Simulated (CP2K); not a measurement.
# C2H7BSSi (SMILES B[Si]1(C)CS1): GFN1-xTB

What is the energy difference between two shapes of C2H7BSSi at GFN1-xTB? 

The results are computed with CP2K 2026.2.

1 further run of the same task is left out (it didn't finish).

### 1 The system as given

The species is C2H7BSSi (12 atoms), meant as a singlet with charge 0. As SMILES, `B[Si]1(C)CS1`. The shape comes from a force field and isn't a relaxed structure.

Bond lengths: B1–Si2 1.885 Å, Si2–C3 1.836 Å, Si2–C4 1.777 Å, Si2–S5 2.222 Å, C4–S5 1.747 Å, B1–H6 1.216 Å, B1–H7 1.204 Å, C3–H8 1.102 Å, C3–H9 1.139 Å, C3–H10 1.110 Å, C4–H11 1.121 Å, C4–H12 1.152 Å. Some angles: B1–Si2–C3 119.8°, B1–Si2–C4 122.6°, B1–Si2–S5 110.2°, C3–Si2–C4 117.5°, C3–Si2–S5 110.1°, C4–Si2–S5 50.3°, Si2–C4–S5 78.2°, Si2–S5–C4 51.5°, Si2–B1–H6 120.5°, Si2–B1–H7 120.6°.

### 2 A single-point energy at GFN1-xTB

Input file mol.inp:

```
&GLOBAL
   PROJECT_NAME mol
   RUN_TYPE ENERGY
   PRINT_LEVEL MEDIUM
&END GLOBAL

&FORCE_EVAL
   METHOD QS
   &DFT
      &QS
         METHOD XTB
         EPS_DEFAULT 1.0E-10
         &XTB
            GFN_TYPE 1
            CHECK_ATOMIC_CHARGES F
         &END XTB
      &END QS
      &POISSON
         PERIODIC NONE
         POISSON_SOLVER ANALYTIC
      &END POISSON
      &SCF
         SCF_GUESS ATOMIC
         EPS_SCF 1.0E-06
         MAX_SCF 80
         &DIAGONALIZATION
            ALGORITHM STANDARD
         &END DIAGONALIZATION
         &MIXING
            METHOD BROYDEN_MIXING
            ALPHA 0.4
            NBUFFER 8
         &END MIXING
      &END SCF
      &PRINT
         &MOMENTS
            PERIODIC F
            REFERENCE COM
            MAX_MOMENT 1
         &END MOMENTS
         &MO ON
            ENERGIES T
            OCCUPATION_NUMBERS T
            NDIGITS 6
            &EACH
               QS_SCF 0
            &END EACH
            ADD_LAST NUMERIC
         &END MO
         &HIRSHFELD OFF
         &END HIRSHFELD
      &END PRINT
   &END DFT
   &SUBSYS
      &CELL
         ABC 14.2 14.9 14.3
         PERIODIC NONE
      &END CELL
      &COORD
         B     -0.617100     1.899800    -0.003400
         Si    -0.131200     0.079700    -0.055300
         C      1.159100    -0.552200     1.087900
         C     -0.954400    -1.100900    -1.097500
         S      0.327500    -0.534400    -2.140400
         H     -1.231200     2.348000     0.945000
         H      0.047000     2.727500    -0.572400
         H      0.934600    -0.326000     2.143200
         H      2.156600    -0.029200     0.921100
         H      1.312700    -1.646700     0.986800
         H     -0.923600    -2.169000    -0.759100
         H     -2.003200    -0.751800    -1.422000
      &END COORD
      &TOPOLOGY
         &CENTER_COORDINATES
         &END CENTER_COORDINATES
      &END TOPOLOGY
   &END SUBSYS
&END FORCE_EVAL
```

On the command line:

```bash
$ OMP_NUM_THREADS=1 cp2k.psmp -i mol.inp > mol.out 2>&1
```

Log, cut to the lines that bear on the results:

```text
CP2K| version string:                                       CP2K version 2026.2
[...]
 GLOBAL| Method name                                                        CP2K
[...]
 GLOBAL| Run type                                                         ENERGY
[...]
                             - Atoms:                                         12
[...]
                             - Spherical basis functions:                     44
[...]
 Number of electrons:                                                         28
[...]
     1 NoMix/Diag. 0.40E+00    0.0     1.24951472       -14.8004876576 -1.48E+01
[...]
    71 Broy./Diag. 0.40E+00    0.0     0.00000096       -14.8521701560  2.57E-07
  *** SCF run converged in    71 steps ***
[...]
 TB_DIPOLE| Moment [Debye]         -0.33430389       0.45006149       2.24477686
 TB_DIPOLE| Derivative [a.u.]       0.00000000       0.00000000       0.00000000
[...]
 ENERGY| Total FORCE_EVAL ( QS ) energy [hartree]            -14.852170156029043
[...]
```

Wall time 0.32 s (1 thread of Arm Neoverse V2, shared host).

### 3 The distorted shape, same level

Input file qs.inp:

```
&GLOBAL
  PROJECT_NAME qs
  RUN_TYPE ENERGY
  PRINT_LEVEL MEDIUM
&END

&FORCE_EVAL
  METHOD QUICKSTEP
  &DFT
    &QS
      METHOD XTB
      EPS_DEFAULT 1.0E-10
      &XTB
        GFN_TYPE 1
        CHECK_ATOMIC_CHARGES F
      &END
    &END
    &POISSON
      PERIODIC NONE
      POISSON_SOLVER ANALYTIC
    &END
    &SCF
      SCF_GUESS ATOMIC
      EPS_SCF 1.0E-06
      MAX_SCF 80
      &DIAGONALIZATION
        ALGORITHM STANDARD
      &END
      &MIXING
        METHOD BROYDEN_MIXING
        ALPHA 0.4
        NBUFFER 8
      &END
    &END
    &PRINT
      &MOMENTS
        PERIODIC F
        REFERENCE COM
        MAX_MOMENT 1
      &END
      &MO ON
        ENERGIES T
        OCCUPATION_NUMBERS T
        NDIGITS 6
        &EACH
          QS_SCF 0
        &END
        ADD_LAST NUMERIC
      &END
      &HIRSHFELD OFF
      &END
    &END
  &END
  &SUBSYS
    &CELL
      ABC 14.1 15 14.4
      PERIODIC NONE
    &END
    &COORD
      B     -0.610459     1.818102    -0.182893
      Si    -0.090600     0.178006    -0.123969
      C      1.194216    -0.445722     1.095436
      C     -1.067279    -1.098622    -1.105881
      S      0.443671    -0.577555    -2.209154
      H     -1.347398     2.290078     1.042970
      H     -0.038939     2.838545    -0.616471
      H      0.782495    -0.326294     2.143162
      H      2.107976    -0.113840     0.873704
      H      1.271487    -1.674577     1.081755
      H     -0.897338    -2.138775    -0.649144
      H     -1.986760    -0.700818    -1.427905
    &END
    &TOPOLOGY
      &CENTER_COORDINATES
      &END
    &END
  &END
&END
```

On the command line:

```bash
$ OMP_NUM_THREADS=1 cp2k.psmp qs.inp > qs.out
```

Log, cut to the lines that bear on the results:

```text
CP2K| version string:                                       CP2K version 2026.2
[...]
 GLOBAL| Method name                                                        CP2K
[...]
 GLOBAL| Run type                                                         ENERGY
[...]
                             - Atoms:                                         12
[...]
                             - Spherical basis functions:                     44
[...]
 Number of electrons:                                                         28
[...]
     1 NoMix/Diag. 0.40E+00    0.0     1.38810037       -14.7283863638 -1.47E+01
[...]
    71 Broy./Diag. 0.40E+00    0.0     0.00000066       -14.7915200516 -1.06E-07
  *** SCF run converged in    71 steps ***
[...]
 TB_DIPOLE| Moment [Debye]         -0.20285030       0.30768762       1.96162485
 TB_DIPOLE| Derivative [a.u.]       0.00000000       0.00000000       0.00000000
[...]
 ENERGY| Total FORCE_EVAL ( QS ) energy [hartree]            -14.791520051603767
[...]
```

It took 0.32 s on 1 thread of Arm Neoverse V2, shared host.

### 4 Results

Level: GFN1-xTB.

```
                                                  quantity          value
                                 first shape: total energy   -14.85217 Eh
    first shape: dipole moment (from atomic charges alone)         2.31 D
                                  first shape: HOMO energy      -10.18 eV
                            first shape: dispersion energy  -12.61 kJ/mol
                             distorted shape: total energy   -14.79152 Eh
distorted shape: dipole moment (from atomic charges alone)         2.00 D
                              distorted shape: HOMO energy      -10.28 eV
                        distorted shape: dispersion energy  -13.53 kJ/mol
                    energy change with the atoms displaced       1.650 eV
```

What this shows: With the atoms displaced the energy rises by 1.65 eV (38 kcal/mol). The first shape isn't relaxed at this level, so the change isn't measured from a minimum. The dipole (first shape) comes from point charges on the atoms alone, without atomic dipoles, so it is partial. The dipole (distorted shape) comes from point charges on the atoms alone, without atomic dipoles, so it is partial.
